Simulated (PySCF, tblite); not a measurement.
# CH₄AsOSe+: diradical character, part 3 of 4

tblite 0.8.0 and PySCF 2.14.0. Atoms count from 0.

## 12. Diradical character: BHandHLYP/def2-SVP, other SCF options, geometry of multiplicity 3

Job settings and geometry (Å):

```
{"job": {"kind": "bs", "xc": "BHandHLYP", "basis": "def2-SVP", "rks": true, "grid": 1, "scf": {"max_cycle": 97}}, "charge": 1, "high_spin_multiplicity": 3}
As     1.234208    -2.382135     2.351974
O     -0.026218     0.597423     1.321227
C     -2.253250     0.962150    -0.156872
Se     4.806477    -0.379885     0.232427
H     -2.061672     2.796405    -1.104443
H     -3.885397     1.030862     1.137516
H     -2.521965    -0.557945    -1.549046
H      4.741858    -2.031110    -2.031586
```

Level: BHandHLYP/def2-SVP high-spin, broken-symmetry and restricted single points, gas phase.

Standard output:

```text
high-spin state, multiplicity 3
final grid: 34912 points
cycle   1  E = -4749.4222991294  dE = -7.718e-01  |g| = 1.129e+00  |ddm| = 1.647e+00
cycle   2  E = -4730.3269006203  dE =  1.910e+01  |g| = 2.715e+00  |ddm| = 4.284e+00
cycle   3  E = -4746.7964105321  dE = -1.647e+01  |g| = 1.412e+00  |ddm| = 3.297e+00
cycle   4  E = -4744.8087731588  dE =  1.988e+00  |g| = 1.850e+00  |ddm| = 3.370e+00
cycle   5  E = -4745.9742614221  dE = -1.165e+00  |g| = 1.647e+00  |ddm| = 2.911e+00
cycle   6  E = -4746.7076549446  dE = -7.334e-01  |g| = 1.569e+00  |ddm| = 7.684e-01
cycle   7  E = -4746.8849700380  dE = -1.773e-01  |g| = 1.502e+00  |ddm| = 3.473e-01
cycle   8  E = -4746.9690723966  dE = -8.410e-02  |g| = 1.471e+00  |ddm| = 1.736e-01
cycle   9  E = -4747.8261779586  dE = -8.571e-01  |g| = 1.485e+00  |ddm| = 1.057e+00
cycle  10  E = -4748.8692007649  dE = -1.043e+00  |g| = 1.294e+00  |ddm| = 2.403e+00
[... 77 cycles left out ...]
cycle  88  E = -4751.1865550082  dE =  6.263e-04  |g| = 1.540e-02  |ddm| = 1.395e-01
cycle  89  E = -4751.1869168109  dE = -3.618e-04  |g| = 1.372e-02  |ddm| = 3.315e-02
cycle  90  E = -4751.1868358879  dE =  8.092e-05  |g| = 1.432e-02  |ddm| = 1.090e-02
cycle  91  E = -4751.1879466402  dE = -1.111e-03  |g| = 6.161e-03  |ddm| = 1.153e-01
cycle  92  E = -4751.1883548536  dE = -4.082e-04  |g| = 3.136e-03  |ddm| = 9.368e-02
cycle  93  E = -4751.1883800771  dE = -2.522e-05  |g| = 2.962e-03  |ddm| = 1.345e-02
cycle  94  E = -4751.1886222995  dE = -2.422e-04  |g| = 3.387e-03  |ddm| = 8.855e-02
cycle  95  E = -4751.1886431466  dE = -2.085e-05  |g| = 3.283e-03  |ddm| = 2.005e-02
cycle  96  E = -4751.1886777625  dE = -3.462e-05  |g| = 3.787e-03  |ddm| = 1.570e-02
cycle  97  E = -4751.1886912150  dE = -1.345e-05  |g| = 4.224e-03  |ddm| = 5.110e-02
SCF not converged, last energy = -4751.1886912150

broken-symmetry state, M_S = 0, start: spins of the second site flipped
final grid: 34912 points
cycle   1  E = -4750.9580980794  dE = -1.870e-03  |g| = 2.372e-01  |ddm| = 6.013e-01
cycle   2  E = -4750.3917691290  dE =  5.663e-01  |g| = 7.132e-01  |ddm| = 1.479e+00
cycle   3  E = -4751.0351327532  dE = -6.434e-01  |g| = 7.259e-02  |ddm| = 1.214e+00
cycle   4  E = -4751.0669895538  dE = -3.186e-02  |g| = 1.073e-01  |ddm| = 3.730e-01
cycle   5  E = -4751.0858789548  dE = -1.889e-02  |g| = 8.435e-02  |ddm| = 1.507e-01
cycle   6  E = -4751.0899465752  dE = -4.068e-03  |g| = 8.544e-02  |ddm| = 3.750e-02
cycle   7  E = -4751.0919433790  dE = -1.997e-03  |g| = 8.533e-02  |ddm| = 1.905e-02
cycle   8  E = -4751.1005495389  dE = -8.606e-03  |g| = 9.596e-02  |ddm| = 2.444e-01
cycle   9  E = -4751.0999756102  dE =  5.739e-04  |g| = 9.618e-02  |ddm| = 6.962e-03
cycle  10  E = -4751.1001080319  dE = -1.324e-04  |g| = 9.704e-02  |ddm| = 2.320e-02
[... 77 cycles left out ...]
cycle  88  E = -4751.1777456383  dE = -3.750e-07  |g| = 1.710e-04  |ddm| = 2.162e-03
cycle  89  E = -4751.1777460542  dE = -4.159e-07  |g| = 1.649e-04  |ddm| = 2.651e-03
cycle  90  E = -4751.1777466947  dE = -6.405e-07  |g| = 1.613e-04  |ddm| = 3.742e-03
cycle  91  E = -4751.1777469626  dE = -2.680e-07  |g| = 1.613e-04  |ddm| = 1.263e-03
cycle  92  E = -4751.1777469166  dE =  4.604e-08  |g| = 1.618e-04  |ddm| = 2.658e-04
cycle  93  E = -4751.1777469249  dE = -8.312e-09  |g| = 1.606e-04  |ddm| = 5.737e-04
cycle  94  E = -4751.1777469605  dE = -3.557e-08  |g| = 1.607e-04  |ddm| = 2.050e-04
cycle  95  E = -4751.1777469977  dE = -3.720e-08  |g| = 1.619e-04  |ddm| = 1.632e-04
cycle  96  E = -4751.1777469705  dE =  2.718e-08  |g| = 1.618e-04  |ddm| = 5.608e-04
cycle  97  E = -4751.1777469900  dE = -1.951e-08  |g| = 1.605e-04  |ddm| = 3.714e-04
SCF not converged, last energy = -4751.1777469900

<S^2> high spin = 5.2322, broken symmetry = 3.7448
E(HS) - E(BS) = -2401.98 cm-1
J_noodleman = 2401.98 cm-1
J_unprojected = 1200.99 cm-1
J_yamaguchi = 1614.87 cm-1

restricted closed-shell singlet
final grid: 34912 points
cycle   1  E = -4743.5437615817  dE =  6.961e+00  |g| = 2.468e+00  |ddm| = 3.742e+00
cycle   2  E = -4696.4288460203  dE =  4.711e+01  |g| = 6.203e+00  |ddm| = 1.398e+01
cycle   3  E = -4747.1058085916  dE = -5.068e+01  |g| = 3.234e+00  |ddm| = 1.266e+01
cycle   4  E = -4745.9601476953  dE =  1.146e+00  |g| = 2.671e+00  |ddm| = 3.559e+00
cycle   5  E = -4748.7606981292  dE = -2.801e+00  |g| = 2.063e+00  |ddm| = 3.360e+00
cycle   6  E = -4746.2178484894  dE =  2.543e+00  |g| = 2.116e+00  |ddm| = 3.826e+00
cycle   7  E = -4744.6894029686  dE =  1.528e+00  |g| = 2.251e+00  |ddm| = 3.250e+00
cycle   8  E = -4747.8722596101  dE = -3.183e+00  |g| = 2.804e+00  |ddm| = 2.222e+00
cycle   9  E = -4746.0797253942  dE =  1.793e+00  |g| = 2.313e+00  |ddm| = 2.158e+00
cycle  10  E = -4746.3093868283  dE = -2.297e-01  |g| = 2.247e+00  |ddm| = 8.597e-01
[... 77 cycles left out ...]
cycle  88  E = -4750.9394449435  dE = -6.332e-05  |g| = 2.826e-03  |ddm| = 8.870e-02
cycle  89  E = -4750.9394718127  dE = -2.687e-05  |g| = 1.807e-03  |ddm| = 2.533e-02
cycle  90  E = -4750.9395463698  dE = -7.456e-05  |g| = 2.118e-03  |ddm| = 8.425e-02
cycle  91  E = -4750.9395973654  dE = -5.100e-05  |g| = 2.038e-03  |ddm| = 6.263e-02
cycle  92  E = -4750.9396315178  dE = -3.415e-05  |g| = 3.540e-03  |ddm| = 6.382e-02
cycle  93  E = -4750.9396301127  dE =  1.405e-06  |g| = 1.237e-03  |ddm| = 2.975e-02
cycle  94  E = -4750.9396602211  dE = -3.011e-05  |g| = 1.989e-03  |ddm| = 4.316e-02
cycle  95  E = -4750.9396736359  dE = -1.341e-05  |g| = 1.330e-03  |ddm| = 1.757e-02
cycle  96  E = -4750.9396833979  dE = -9.762e-06  |g| = 1.358e-03  |ddm| = 1.595e-02
cycle  97  E = -4750.9396727836  dE =  1.061e-05  |g| = 1.283e-03  |ddm| = 2.114e-02
SCF not converged, last energy = -4750.9396727836
```

It took 38 s on 1 thread of AMD EPYC 9R45, shared host; peak memory 0.5 GiB.

Diagnosis: the input is at fault (coordinates in bohr read as angstrom), so numbers printed on the way are no properties; the log names what stopped the run.

## 13. Diradical character: CASSCF and SC-NEVPT2/def2-SVP (2,2), geometry of multiplicity 1

Job settings and geometry (Å):

```
{"job": {"kind": "cas", "basis": "def2-SVP", "active": "magnetic"}, "charge": 1, "high_spin_multiplicity": 3}
As     0.605279    -1.501463     0.398520
O      0.089338     0.087345    -0.014196
C     -1.290815     0.493607    -0.083276
Se     2.846513    -1.159990     0.245731
H     -1.471316     0.854908    -1.104377
H     -1.422934     1.317922     0.630102
H     -1.977605    -0.331843     0.156708
H      2.639554     0.258440    -0.122741
```

Method: CASSCF and SC-NEVPT2/def2-SVP spin states, gas phase.

Standard output:

```text
start orbitals: natural orbitals of the high-spin HF determinant (converged)
active space: 2 electrons in 2 orbitals, 41 closed; orbitals optimised for multiplicities 3 1
macro   0  E = -4748.1273172739  dE =  0.000e+00  |g| = 1.252e-01
macro   1  E = -4748.1299835855  dE = -2.666e-03  |g| = 6.431e-02
macro   2  E = -4748.1307766370  dE = -7.931e-04  |g| = 3.688e-02
macro   3  E = -4748.1309182294  dE = -1.416e-04  |g| = 1.409e-02
macro   4  E = -4748.1309548444  dE = -3.661e-05  |g| = 8.855e-03
macro   5  E = -4748.1309633388  dE = -8.494e-06  |g| = 3.649e-03
macro   6  E = -4748.1309665456  dE = -3.207e-06  |g| = 1.579e-03
macro   7  E = -4748.1309678871  dE = -1.342e-06  |g| = 1.153e-03
macro   8  E = -4748.1309686947  dE = -8.076e-07  |g| = 9.074e-04
macro   9  E = -4748.1309692232  dE = -5.285e-07  |g| = 7.462e-04
macro  10  E = -4748.1309695998  dE = -3.767e-07  |g| = 5.833e-04
macro  11  E = -4748.1309698008  dE = -2.010e-07  |g| = 4.172e-04
macro  12  E = -4748.1309698688  dE = -6.798e-08  |g| = 2.225e-04
CASSCF converged, mean energy = -4748.1309698688
2S+1 = 3  root 0  E(CAS) = -4748.08460103  E(NEVPT2) = -4748.85183177  occupations 1.000 1.000
2S+1 = 1  root 0  E(CAS) = -4748.17733871  E(NEVPT2) = -4748.95628500  occupations 1.970 0.030
2S+1 = 1  root 1  E(CAS) = -4748.00507476  E(NEVPT2) = -4748.81330238  occupations 1.000 1.000
2S+1 = 1  root 2  E(CAS) = -4747.84809214  E(NEVPT2) = -4748.65075213  occupations 1.970 0.030
D(spin-spin) = 0.1943 cm-1, E/D = 0.328
D(spin-orbit) = -3.8265 cm-1, D(total) = -3.6333 cm-1, E/D = 0.018
```

It took 5.4 s on 1 thread of AMD EPYC 9R45, shared host; peak memory 0.5 GiB.

Key values:

```
                   quantity           value
low less high spin (NEVPT2)  -65.5 kcal/mol
         diradical index y0            0.03
               zero-field D     -3.633 cm⁻¹
```

## 14. Diradical character: CASSCF and SC-NEVPT2/def2-SVP (4,4), geometry of multiplicity 1

Settings changed since step 13:

```diff
@@ -1,2 +1,2 @@
-{"job": {"kind": "cas", "basis": "def2-SVP", "active": "magnetic"}, "charge": 1, "high_spin_multiplicity": 3}
+{"job": {"kind": "cas", "basis": "def2-SVP", "active": "natural", "max": 4, "thr": 0.006, "orbitals": "low"}, "charge": 1, "high_spin_multiplicity": 3}
 As     0.605279    -1.501463     0.398520
```

With the program's defaults for keys left out, this is: CASSCF and SC-NEVPT2/def2-SVP spin states, gas phase.

Standard output:

```text
start orbitals: natural orbitals of the high-spin HF determinant (converged)
active space: 4 electrons in 4 orbitals, 40 closed; orbitals optimised for multiplicities 1
macro   0  E = -4748.1778121999  dE =  0.000e+00  |g| = 2.403e-01
macro   1  E = -4748.1939974468  dE = -1.619e-02  |g| = 1.230e-01
macro   2  E = -4748.1979561912  dE = -3.959e-03  |g| = 1.080e-01
macro   3  E = -4748.1998603700  dE = -1.904e-03  |g| = 3.033e-02
macro   4  E = -4748.2002799104  dE = -4.195e-04  |g| = 2.030e-02
macro   5  E = -4748.2004887368  dE = -2.088e-04  |g| = 1.949e-02
macro   6  E = -4748.2006440387  dE = -1.553e-04  |g| = 1.571e-02
macro   7  E = -4748.2007880168  dE = -1.440e-04  |g| = 1.675e-02
macro   8  E = -4748.2009750279  dE = -1.870e-04  |g| = 2.571e-02
macro   9  E = -4748.2011915427  dE = -2.165e-04  |g| = 3.224e-02
macro  10  E = -4748.2015188663  dE = -3.273e-04  |g| = 3.165e-02
macro  11  E = -4748.2017782897  dE = -2.594e-04  |g| = 3.021e-02
...
macro  34  E = -4748.2106848627  dE = -1.704e-04  |g| = 9.034e-03
macro  35  E = -4748.2107872486  dE = -1.024e-04  |g| = 7.862e-03
macro  36  E = -4748.2108099995  dE = -2.275e-05  |g| = 5.613e-03
macro  37  E = -4748.2108214883  dE = -1.149e-05  |g| = 3.385e-03
macro  38  E = -4748.2108233074  dE = -1.819e-06  |g| = 2.043e-03
macro  39  E = -4748.2108240554  dE = -7.479e-07  |g| = 9.457e-04
macro  40  E = -4748.2108243688  dE = -3.135e-07  |g| = 7.025e-04
macro  41  E = -4748.2108245278  dE = -1.590e-07  |g| = 5.806e-04
macro  42  E = -4748.2108246451  dE = -1.172e-07  |g| = 4.297e-04
macro  43  E = -4748.2108246789  dE = -3.379e-08  |g| = 1.619e-04
CASSCF converged, mean energy = -4748.2108246789
2S+1 = 3  root 0  E(CAS) = -4748.06637911  E(NEVPT2) = -4748.84509759  occupations 1.970 1.006 0.994 0.030
2S+1 = 3  root 1  E(CAS) = -4747.97467420  E(NEVPT2) = -4748.77617976  occupations 1.892 1.087 0.913 0.107
2S+1 = 1  root 0  E(CAS) = -4748.21082468  E(NEVPT2) = -4748.95964361  occupations 1.962 1.943 0.058 0.038
2S+1 = 1  root 1  E(CAS) = -4747.97845139  E(NEVPT2) = -4748.79491229  occupations 1.883 1.437 0.564 0.116
2S+1 = 1  root 2  E(CAS) = -4747.92990693  E(NEVPT2) = -4748.77464813  occupations 1.985 1.004 0.997 0.014
D(spin-spin) = -0.1775 cm-1, E/D = 0.047
D(spin-orbit) = -4.1830 cm-1, D(total) = -4.1080 cm-1, E/D = 0.009
```

It took 4.4 s on 1 thread of AMD EPYC 9R45, shared host; peak memory 0.5 GiB.

J and the spin gap of this run are not to be taken as properties: the orbitals were optimised for multiplicity 1 alone, so the other state lies too high.

## 15. Diradical character: HF/def2-SVP, geometry of multiplicity 1

Settings changed since step 14:

```diff
@@ -1,2 +1,2 @@
-{"job": {"kind": "cas", "basis": "def2-SVP", "active": "natural", "max": 4, "thr": 0.006, "orbitals": "low"}, "charge": 1, "high_spin_multiplicity": 3}
+{"job": {"kind": "bs", "xc": "HF", "basis": "def2-SVP", "rks": true, "grid": 1}, "charge": 1, "high_spin_multiplicity": 3}
 As     0.605279    -1.501463     0.398520
```

Level: HF/def2-SVP high-spin, broken-symmetry and restricted single points, gas phase.

Standard output:

```text
high-spin state, multiplicity 3
final grid: 70056 points
cycle   1  E = -4747.9877807273  dE = -8.940e-01  |g| = 3.802e-01  |ddm| = 2.162e+00
cycle   2  E = -4748.0719290341  dE = -8.415e-02  |g| = 2.062e-01  |ddm| = 6.236e-01
cycle   3  E = -4748.0893906792  dE = -1.746e-02  |g| = 6.697e-02  |ddm| = 1.896e-01
cycle   4  E = -4748.0927922775  dE = -3.402e-03  |g| = 2.344e-02  |ddm| = 9.571e-02
cycle   5  E = -4748.0936239478  dE = -8.317e-04  |g| = 1.048e-02  |ddm| = 5.060e-02
cycle   6  E = -4748.0938908386  dE = -2.669e-04  |g| = 5.367e-03  |ddm| = 3.145e-02
cycle   7  E = -4748.0939762299  dE = -8.539e-05  |g| = 2.840e-03  |ddm| = 1.889e-02
cycle   8  E = -4748.0940088872  dE = -3.266e-05  |g| = 1.544e-03  |ddm| = 1.363e-02
cycle   9  E = -4748.0940203904  dE = -1.150e-05  |g| = 8.272e-04  |ddm| = 9.492e-03
cycle  10  E = -4748.0940239289  dE = -3.538e-06  |g| = 4.891e-04  |ddm| = 5.483e-03
cycle  11  E = -4748.0940254966  dE = -1.568e-06  |g| = 2.663e-04  |ddm| = 4.493e-03
cycle  12  E = -4748.0940258615  dE = -3.650e-07  |g| = 1.904e-04  |ddm| = 1.602e-03
cycle  13  E = -4748.0940260620  dE = -2.005e-07  |g| = 1.525e-04  |ddm| = 1.135e-03
cycle  14  E = -4748.0940262407  dE = -1.787e-07  |g| = 9.575e-05  |ddm| = 1.322e-03
cycle  15  E = -4748.0940263084  dE = -6.773e-08  |g| = 7.614e-05  |ddm| = 7.041e-04
cycle  16  E = -4748.0940263558  dE = -4.741e-08  |g| = 5.100e-05  |ddm| = 7.434e-04
cycle  17  E = -4748.0940263783  dE = -2.241e-08  |g| = 4.329e-05  |ddm| = 3.919e-04
cycle  18  E = -4748.0940263962  dE = -1.791e-08  |g| = 4.079e-05  |ddm| = 3.268e-04
cycle  19  E = -4748.0940264126  dE = -1.644e-08  |g| = 3.983e-05  |ddm| = 3.048e-04
cycle  20  E = -4748.0940264370  dE = -2.439e-08  |g| = 3.896e-05  |ddm| = 4.623e-04
cycle  21  E = -4748.0940264922  dE = -5.518e-08  |g| = 3.722e-05  |ddm| = 1.084e-03
cycle  22  E = -4748.0940266059  dE = -1.137e-07  |g| = 3.347e-05  |ddm| = 2.438e-03
cycle  23  E = -4748.0940268175  dE = -2.116e-07  |g| = 2.607e-05  |ddm| = 5.752e-03
cycle  24  E = -4748.0940269351  dE = -1.176e-07  |g| = 1.782e-05  |ddm| = 4.825e-03
cycle  25  E = -4748.0940269891  dE = -5.410e-08  |g| = 1.413e-05  |ddm| = 3.788e-03
cycle  26  E = -4748.0940270068  dE = -1.766e-08  |g| = 6.770e-06  |ddm| = 2.430e-03
cycle  27  E = -4748.0940270103  dE = -3.457e-09  |g| = 4.704e-06  |ddm| = 1.094e-03
converged SCF energy = -4748.0940270103

broken-symmetry state, M_S = 0, start: spins of the second site flipped
final grid: 34912 points
cycle   1  E = -4748.1281098933  dE = -5.894e-02  |g| = 8.007e-02  |ddm| = 4.003e-01
cycle   2  E = -4748.1497653261  dE = -2.166e-02  |g| = 5.206e-02  |ddm| = 2.357e-01
cycle   3  E = -4748.1633548928  dE = -1.359e-02  |g| = 3.402e-02  |ddm| = 2.443e-01
cycle   4  E = -4748.1675789066  dE = -4.224e-03  |g| = 2.484e-02  |ddm| = 1.218e-01
cycle   5  E = -4748.1714768784  dE = -3.898e-03  |g| = 1.445e-02  |ddm| = 1.694e-01
cycle   6  E = -4748.1731079260  dE = -1.631e-03  |g| = 1.040e-02  |ddm| = 1.184e-01
cycle   7  E = -4748.1740902070  dE = -9.823e-04  |g| = 6.124e-03  |ddm| = 1.125e-01
cycle   8  E = -4748.1745707443  dE = -4.805e-04  |g| = 3.283e-03  |ddm| = 9.939e-02
cycle   9  E = -4748.1747136439  dE = -1.429e-04  |g| = 1.297e-03  |ddm| = 6.797e-02
cycle  10  E = -4748.1747262332  dE = -1.259e-05  |g| = 6.390e-04  |ddm| = 1.643e-02
cycle  11  E = -4748.1747286205  dE = -2.387e-06  |g| = 3.188e-04  |ddm| = 7.055e-03
cycle  12  E = -4748.1747290634  dE = -4.428e-07  |g| = 1.576e-04  |ddm| = 1.950e-03
cycle  13  E = -4748.1747291654  dE = -1.020e-07  |g| = 7.165e-05  |ddm| = 8.832e-04
cycle  14  E = -4748.1747291815  dE = -1.613e-08  |g| = 3.205e-05  |ddm| = 3.718e-04
cycle  15  E = -4748.1747291847  dE = -3.176e-09  |g| = 1.871e-05  |ddm| = 1.320e-04
converged SCF energy = -4748.1747291847

<S^2> high spin = 2.0277, broken symmetry = 0.0000
E(HS) - E(BS) = 17712.08 cm-1
J_noodleman = -17712.08 cm-1
J_unprojected = -8856.04 cm-1
J_yamaguchi = -8734.98 cm-1

restricted closed-shell singlet
final grid: 34912 points
cycle   1  E = -4748.1719188852  dE = -8.287e-03  |g| = 7.397e-02  |ddm| = 2.481e-01
cycle   2  E = -4748.1736867822  dE = -1.768e-03  |g| = 4.789e-02  |ddm| = 1.360e-01
cycle   3  E = -4748.1743430975  dE = -6.563e-04  |g| = 1.552e-02  |ddm| = 4.333e-02
cycle   4  E = -4748.1746737966  dE = -3.307e-04  |g| = 7.197e-03  |ddm| = 5.544e-02
cycle   5  E = -4748.1747173324  dE = -4.354e-05  |g| = 2.405e-03  |ddm| = 1.954e-02
cycle   6  E = -4748.1747275172  dE = -1.018e-05  |g| = 1.077e-03  |ddm| = 1.125e-02
cycle   7  E = -4748.1747289581  dE = -1.441e-06  |g| = 3.372e-04  |ddm| = 4.208e-03
cycle   8  E = -4748.1747291598  dE = -2.017e-07  |g| = 1.403e-04  |ddm| = 1.697e-03
cycle   9  E = -4748.1747291834  dE = -2.357e-08  |g| = 5.715e-05  |ddm| = 5.194e-04
cycle  10  E = -4748.1747291879  dE = -4.507e-09  |g| = 2.103e-05  |ddm| = 2.113e-04
converged SCF energy = -4748.1747291879
```

Wall time 2.3 s (1 thread of AMD EPYC 9R45, shared host); peak memory 0.5 GiB.

The broken-symmetry state collapsed to a closed shell, so its J has no meaning.

Key values:

```
                   quantity           value
closed shell less high spin  -50.6 kcal/mol
```

## 16. Diradical character: BHandHLYP/def2-SVP, geometry of multiplicity 1

Settings changed since step 15:

```diff
@@ -1,2 +1,2 @@
-{"job": {"kind": "bs", "xc": "HF", "basis": "def2-SVP", "rks": true, "grid": 1}, "charge": 1, "high_spin_multiplicity": 3}
+{"job": {"kind": "bs", "xc": "BHandHLYP", "basis": "def2-SVP", "rks": true, "grid": 1}, "charge": 1, "high_spin_multiplicity": 3}
 As     0.605279    -1.501463     0.398520
```

With the program's defaults for keys left out, this is: BHandHLYP/def2-SVP high-spin, broken-symmetry and restricted single points, gas phase.

Standard output:

```text
high-spin state, multiplicity 3
final grid: 34912 points
cycle   1  E = -4752.0325593565  dE = -1.610e-02  |g| = 6.840e-02  |ddm| = 3.120e-01
cycle   2  E = -4752.0339455192  dE = -1.386e-03  |g| = 4.395e-02  |ddm| = 8.807e-02
cycle   3  E = -4752.0346507136  dE = -7.052e-04  |g| = 1.970e-02  |ddm| = 4.592e-02
cycle   4  E = -4752.0348625111  dE = -2.118e-04  |g| = 6.442e-03  |ddm| = 1.756e-02
cycle   5  E = -4752.0350367474  dE = -1.742e-04  |g| = 5.275e-03  |ddm| = 3.382e-02
cycle   6  E = -4752.0351090704  dE = -7.232e-05  |g| = 2.947e-03  |ddm| = 1.898e-02
cycle   7  E = -4752.0351804933  dE = -7.142e-05  |g| = 2.438e-03  |ddm| = 2.191e-02
cycle   8  E = -4752.0352348651  dE = -5.437e-05  |g| = 2.547e-03  |ddm| = 1.609e-02
cycle   9  E = -4752.0351563714  dE =  7.849e-05  |g| = 2.275e-03  |ddm| = 2.471e-02
cycle  10  E = -4752.0350353820  dE =  1.210e-04  |g| = 1.431e-03  |ddm| = 6.061e-02
cycle  11  E = -4752.0350124676  dE =  2.291e-05  |g| = 8.247e-04  |ddm| = 3.242e-02
cycle  12  E = -4752.0350123999  dE =  6.773e-08  |g| = 6.066e-04  |ddm| = 1.172e-02
cycle  13  E = -4752.0350130013  dE = -6.013e-07  |g| = 3.886e-04  |ddm| = 2.897e-03
cycle  14  E = -4752.0350133710  dE = -3.697e-07  |g| = 2.558e-04  |ddm| = 2.875e-03
cycle  15  E = -4752.0350134341  dE = -6.319e-08  |g| = 6.012e-05  |ddm| = 8.015e-04
cycle  16  E = -4752.0350134490  dE = -1.489e-08  |g| = 3.176e-05  |ddm| = 6.727e-04
cycle  17  E = -4752.0350134508  dE = -1.725e-09  |g| = 1.639e-05  |ddm| = 1.308e-04
converged SCF energy = -4752.0350134508

broken-symmetry state, M_S = 0, start: spins of the second site flipped
final grid: 34912 points
cycle   1  E = -4752.1017593800  dE = -8.173e-02  |g| = 8.046e-02  |ddm| = 6.484e-01
cycle   2  E = -4752.1196163331  dE = -1.786e-02  |g| = 8.547e-02  |ddm| = 3.029e-01
cycle   3  E = -4752.1255306930  dE = -5.914e-03  |g| = 3.609e-02  |ddm| = 1.063e-01
cycle   4  E = -4752.1322020953  dE = -6.671e-03  |g| = 2.111e-02  |ddm| = 2.125e-01
cycle   5  E = -4752.1339328807  dE = -1.731e-03  |g| = 1.588e-02  |ddm| = 9.952e-02
cycle   6  E = -4752.1351153339  dE = -1.182e-03  |g| = 5.284e-03  |ddm| = 1.212e-01
cycle   7  E = -4752.1352570008  dE = -1.417e-04  |g| = 2.325e-03  |ddm| = 4.490e-02
cycle   8  E = -4752.1352718673  dE = -1.487e-05  |g| = 6.970e-04  |ddm| = 1.298e-02
cycle   9  E = -4752.1352734060  dE = -1.539e-06  |g| = 2.731e-04  |ddm| = 4.345e-03
cycle  10  E = -4752.1352735320  dE = -1.259e-07  |g| = 8.548e-05  |ddm| = 1.039e-03
cycle  11  E = -4752.1352735490  dE = -1.705e-08  |g| = 3.786e-05  |ddm| = 2.891e-04
cycle  12  E = -4752.1352735526  dE = -3.531e-09  |g| = 2.033e-05  |ddm| = 1.332e-04
converged SCF energy = -4752.1352735526

<S^2> high spin = 2.0136, broken symmetry = 0.0000
E(HS) - E(BS) = 22004.55 cm-1
J_noodleman = -22004.55 cm-1
J_unprojected = -11002.27 cm-1
J_yamaguchi = -10928.02 cm-1

restricted closed-shell singlet
final grid: 34912 points
cycle   1  E = -4752.1219168397  dE =  2.941e-03  |g| = 2.498e-01  |ddm| = 3.928e-01
cycle   2  E = -4752.1080259871  dE =  1.389e-02  |g| = 3.673e-01  |ddm| = 4.914e-01
cycle   3  E = -4752.1351564819  dE = -2.713e-02  |g| = 1.645e-02  |ddm| = 2.698e-01
cycle   4  E = -4752.1352426587  dE = -8.618e-05  |g| = 9.313e-03  |ddm| = 3.198e-02
cycle   5  E = -4752.1352698559  dE = -2.720e-05  |g| = 2.275e-03  |ddm| = 1.291e-02
cycle   6  E = -4752.1352732241  dE = -3.368e-06  |g| = 5.756e-04  |ddm| = 5.820e-03
cycle   7  E = -4752.1352735366  dE = -3.125e-07  |g| = 1.771e-04  |ddm| = 2.233e-03
cycle   8  E = -4752.1352735508  dE = -1.422e-08  |g| = 7.497e-05  |ddm| = 3.705e-04
cycle   9  E = -4752.1352735533  dE = -2.517e-09  |g| = 1.518e-05  |ddm| = 1.581e-04
converged SCF energy = -4752.1352735533
```

Wall time 6.9 s (1 thread of AMD EPYC 9R45, shared host); peak memory 0.5 GiB.

The broken-symmetry state collapsed to a closed shell, so its J has no meaning.

In short:

```
                   quantity           value
closed shell less high spin  -62.9 kcal/mol
```

(Part 3 of 4 ends here.)
